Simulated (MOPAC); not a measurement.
**CHBClN (SMILES N#CBCl): PM7**

Aim: the vertical ionisation energy of CHBClN at PM7, from 2 runs. 

The results are computed with MOPAC 23.2.5.

6 further runs of the same task are left out: 6 set aside as unsound or not needed.

### 1 The system as given

CHBClN has 5 atoms, charge 0, and is taken as a singlet. As SMILES, `N#CBCl`. The shape was relaxed beforehand at PM7.

Bond lengths: N1–C2 1.158 Å, C2–B3 1.526 Å, B3–Cl4 1.705 Å, B3–H5 1.189 Å. Angles: N1–C2–B3 179.9°, C2–B3–Cl4 121.0°, C2–B3–H5 118.1°, Cl4–B3–H5 120.9°.

### 2 Vibrational wavenumbers at PM7

The input, chbcln.mop:

```
THERMO(298,398,100) FORCE PM7 AUX(PRECISION=9) THREADS=1


N      1.061048 +1    -1.408271 +1     1.219122 +1
C      0.518147 +1    -0.621129 +1     0.566350 +1
B     -0.195142 +1     0.419054 +1    -0.293517 +1
Cl    -1.599105 +1     0.018177 +1    -1.173727 +1
H      0.255946 +1     1.518013 +1    -0.332764 +1
```

Run with:

```bash
$ mopac chbcln.mop
```

chbcln.out:

```text
MOPAC v23.2.5
PM7 CALCULATION RESULTS
[...]
           Empirical Formula: C H N B Cl  =     5 atoms
      MOLECULAR POINT GROUP   :   Cs
[...]
 DIPOLE           X         Y         Z       TOTAL
 POINT-CHG.     2.741     1.157    -0.060     2.976
 HYBRID        -0.147    -0.329     0.017     0.361
 SUM            2.594     0.828    -0.043     2.723
          GRADIENT NORM =   0.01089
[...]
          ZERO POINT ENERGY      13.418 KCAL/MOL
[...]
 FREQUENCY           166.00         C 2 -- B 3         +52.4% (367.1%)      1.8%
[...]
 FREQUENCY           348.19         N 1 -- C 2         +47.6% ( 97.7%)      0.0%
[...]
 FREQUENCY           899.88         B 3 -- H 5         +70.7% ( 88.9%)      0.9%
[...]
 FREQUENCY          1083.04         C 2 -- B 3         +36.1% ( 90.4%)     84.0%
[...]
 FREQUENCY          2397.85         N 1 -- C 2         +73.3% ( 99.6%)    100.0%
[...]
 FREQUENCY          2614.07         B 3 -- H 5         +98.0% ( 99.9%)    100.0%
[...]
   TEMP. (K)   PARTITION FUNCTION   H.O.F.    ENTHALPY  HEAT CAPACITY ENTROPY
                                   KCAL/MOL   CAL/MOLE    CAL/K/MOL  CAL/K/MOL
 298.00  VIB.     0.2713D+01                   960.4382     7.2266     5.2065
         ROT.     0.5138D+05                   888.2803     2.9808    24.5362
         INT.     0.1394D+06                  1848.7185    10.2074    29.7427
         TRA.     0.6066D+27                  1480.4672     4.9680    38.7894
         TOT.                        2.357    3329.1857    15.1754    68.5322
 298.00  VIB.     0.2713D+01                   960.4382     7.2266     5.2065
         ROT.     0.5138D+05                   888.2803     2.9808    24.5362
[...]
           FORCE CONSTANT IN CARTESIAN COORDINATES (Millidynes/A)
    ATOM   CHEMICAL       X               Y               Z
   NUMBER   SYMBOL  FORCE CONSTANT  FORCE CONSTANT  FORCE CONSTANT
      1       N       21.235099        0.290041        0.257649
      2       C       24.364638        1.397785        0.934568
      3       B        6.078250        5.470890        1.012486
      4      Cl        1.234651        2.860757        0.070257
      5       H        1.221250        3.007467        0.133702
[...]
 * JOB ENDED NORMALLY *
[...]
```

Wall time 0.08 s (1 thread of Arm Neoverse V1, shared host).

### 3 The doublet cation: a single-point energy at PM7

The input, mol.mop:

```
PM7 CHARGE=1 1SCF DISP AUX(PRECISION=6) T=10M THREADS=1
CHBClN energy

N 1.061048 1 -1.408271 1 1.219122 1
C 0.518147 1 -0.621129 1 0.566350 1
B -0.195142 1 0.419054 1 -0.293517 1
Cl -1.599105 1 0.018177 1 -1.173727 1
H 0.255946 1 1.518013 1 -0.332764 1
```

Run with:

```bash
$ mopac mol.mop
```

mol.out:

```text
MOPAC v23.2.5
PM7 CALCULATION RESULTS

 *  PM7        - The PM7 Hamiltonian to be used
 *
 *
 *
 *                 CHARGE ON SYSTEM = +1
 *
 *
 *
 *  1SCF       - DO 1 SCF AND THEN STOP
 *  THREADS=1  - MULTI-THREADING NOT USED
 *  AUX        - OUTPUT AUXILIARY INFORMATION
 *  DISP       - PRINT DISPERSION AND HYDROGEN BOND ENERGIES
PM7 CHARGE=1 1SCF DISP AUX(PRECISION=6) T=10M THREADS=1
 CHBClN energy

   ATOM   CHEMICAL          X               Y               Z
  NUMBER   SYMBOL      (ANGSTROMS)     (ANGSTROMS)     (ANGSTROMS)

     1       N          1.06104800  *  -1.40827100  *   1.21912200  *
     2       C          0.51814700  *  -0.62112900  *   0.56635000  *
     3       B         -0.19514200  *   0.41905400  *  -0.29351700  *
     4      Cl         -1.59910500  *   0.01817700  *  -1.17372700  *
     5       H          0.25594600  *   1.51801300  *  -0.33276400  *

          CARTESIAN COORDINATES

    NO.       ATOM           X           Y           Z

     1         N          1.0610     -1.4083      1.2191
     2         C          0.5181     -0.6211      0.5664
     3         B         -0.1951      0.4191     -0.2935
     4        Cl         -1.5991      0.0182     -1.1737
     5         H          0.2559      1.5180     -0.3328

           Empirical Formula: C H N B Cl  =     5 atoms

      MOLECULAR POINT GROUP   :   Cs

          UHF CALCULATION, NO. OF ALPHA ELECTRONS =   10
                           NO. OF BETA  ELECTRONS =    9

 -------------------------------------------------------------------------------
 PM7 CHARGE=1 1SCF DISP AUX(PRECISION=6) T=10M THREADS=1
 CHBClN energy

     1SCF WAS SPECIFIED, SO BFGS WAS NOT USED
     SCF FIELD WAS ACHIEVED

                              PM7 CALCULATION

          FINAL HEAT OF FORMATION =        263.07315 KCAL/MOL =    1100.69807 KJ/MOL

          TOTAL ENERGY            =     -14639.16798 KCAL/MOL = ELECTRONIC ENERGY + CORE-CORE REPULSION
          ENERGY OF ATOMS         =      14902.45968 KCAL/MOL
                              SUM =        263.29170 KCAL/MOL
          DISPERSION ENERGY       =         -0.21855 KCAL/MOL
                              SUM =        263.07315 KCAL/MOL = FINAL HEAT OF FORMATION

          TOTAL ENERGY            =       -634.81441 EV
          ELECTRONIC ENERGY       =      -1460.15591 EV
          CORE-CORE REPULSION     =        825.34150 EV
          COSMO AREA              =        102.60 SQUARE ANGSTROMS
          COSMO VOLUME            =         85.59 CUBIC ANGSTROMS

          IONIZATION POTENTIAL    =         17.622015 EV
          ALPHA SOMO LUMO (EV)    =        -17.622 -7.550
          BETA  SOMO LUMO (EV)    =        -17.802-11.078
          NO. OF ALPHA ELECTRONS  =         10
          NO. OF BETA  ELECTRONS  =          9
          MOLECULAR WEIGHT        =         73.2886         POINT GROUP:  Cs

          MOLECULAR DIMENSIONS (Angstroms)

            Atom       Atom       Distance
           Cl     4    N     1     3.85187
            H     5   Cl     4     2.20003
            C     2    N     1     0.00012

          SCF CALCULATIONS        =          1

          WALL-CLOCK TIME         =      0.008 SECONDS
          COMPUTATION TIME        =      0.010 SECONDS

   ATOM   CHEMICAL          X               Y               Z
  NUMBER   SYMBOL      (ANGSTROMS)     (ANGSTROMS)     (ANGSTROMS)

     1       N          1.06104800  *  -1.40827100  *   1.21912200  *
     2       C          0.51814700  *  -0.62112900  *   0.56635000  *
     3       B         -0.19514200  *   0.41905400  *  -0.29351700  *
     4      Cl         -1.59910500  *   0.01817700  *  -1.17372700  *
     5       H          0.25594600  *   1.51801300  *  -0.33276400  *

                             CARTESIAN COORDINATES

   1    N        1.061048000    -1.408271000     1.219122000
   2    C        0.518147000    -0.621129000     0.566350000
   3    B       -0.195142000     0.419054000    -0.293517000
   4   Cl       -1.599105000     0.018177000    -1.173727000
   5    H        0.255946000     1.518013000    -0.332764000

           Empirical Formula: C H N B Cl  =     5 atoms

      MOLECULAR POINT GROUP   :   Cs

          ALPHA EIGENVALUES
 -39.56312 -33.98870 -25.36934 -21.90734 -20.83007 -19.48797 -19.07853 -18.64568
 -18.23548 -17.62202  -7.54977  -6.46951  -3.92948  -3.69876  -3.63000  -1.71687
   0.73881  55.81589  55.84681  56.22710  56.42400  56.52692

           BETA EIGENVALUES
 -39.52407 -30.49355 -24.93817 -21.41320 -20.20442 -19.35913 -18.55444 -18.09461
 -17.80225 -11.07810  -7.54536  -6.28782  -3.73559  -3.61869  -3.60140  -1.49452
   0.74943  56.17050  56.31608  56.39023  56.94495  56.95050

              NET ATOMIC CHARGES AND DIPOLE CONTRIBUTIONS

  ATOM NO.   TYPE          CHARGE      No. of ELECS.   s-Pop       p-Pop       d-Pop
    1          N           0.025527        4.9745     1.81880     3.15567
    2          C          -0.156626        4.1566     1.17049     2.98614
    3          B           0.436080        2.5639     0.77023     1.79369
    4         Cl           0.544308        6.4557     1.98642     4.46610     0.00317
    5          H           0.150711        0.8493     0.84929
 DIPOLE           X         Y         Z       TOTAL
 POINT-CHG.    -2.209     3.661    -2.809     5.116
 HYBRID        -0.194    -0.102    -0.106     0.243
 SUM           -2.403     3.560    -2.915     5.190

          ATOMIC ORBITAL ELECTRON POPULATIONS

     Atom    s        px        py        pz      x^2-y^2     xz        z^2       yz        xy
    1  N   1.81880   1.01883   1.11136   1.02548
    2  C   1.17049   1.00740   0.97255   1.00619
    3  B   0.77023   0.52799   0.89383   0.37187
    4 Cl   1.98642   1.52861   1.25353   1.68396   0.00062   0.00139   0.00023   0.00028   0.00066
    5  H   0.84929

                    (SZ)    =    0.500000
                    (S**2)  =    0.754288

          ATOMIC ORBITAL SPIN POPULATIONS

    Atom   Total    s     px     py     pz   x^2-y^2  xz     z^2    yz     xy
         Atomic
    1  N  0.0305  0.003  0.016 -0.001  0.013
    2  C  0.0557  0.013  0.006  0.025  0.012
    3  B  0.0036 -0.007 -0.011  0.029 -0.008
    4 Cl  0.7863  0.004  0.005  0.696  0.082  0.000 -0.000 -0.000 -0.000 -0.000
    5  H  0.1239  0.124

 *                    *
 * JOB ENDED NORMALLY *
 *                    *

 TOTAL JOB TIME:             0.02 SECONDS

 == MOPAC DONE ==
```

Run time: 0.04 s. Hardware: 1 thread of Arm Neoverse V1, shared host.

### 4 What came out

At PM7:

| quantity | value |
| --- | --- |
| run 2, PM7: heat of formation | 2.4 kcal/mol |
| run 2, PM7: lowest harmonic wavenumber | 166 cm⁻¹ |
| run 2, PM7: highest harmonic wavenumber | 2614 cm⁻¹ |
| run 2, PM7: zero-point energy | 56.1 kJ/mol |
| doublet cation: total energy | -23.32900 Eh |
| doublet cation: HOMO energy (over α and β) | -17.62 eV |
| doublet cation: dispersion energy | -0.91 kJ/mol |
| doublet cation: heat of formation | 263.1 kcal/mol |
| doublet cation: ⟨S²⟩ | 0.754 |
| vertical ionisation energy (to the doublet cation) | 11.306 eV |

**Reading.** The vertical ionisation energy comes to 11.31 eV (1091 kJ/mol). All 9 modes (run 2, PM7) are real, so the shape is a minimum at this level.
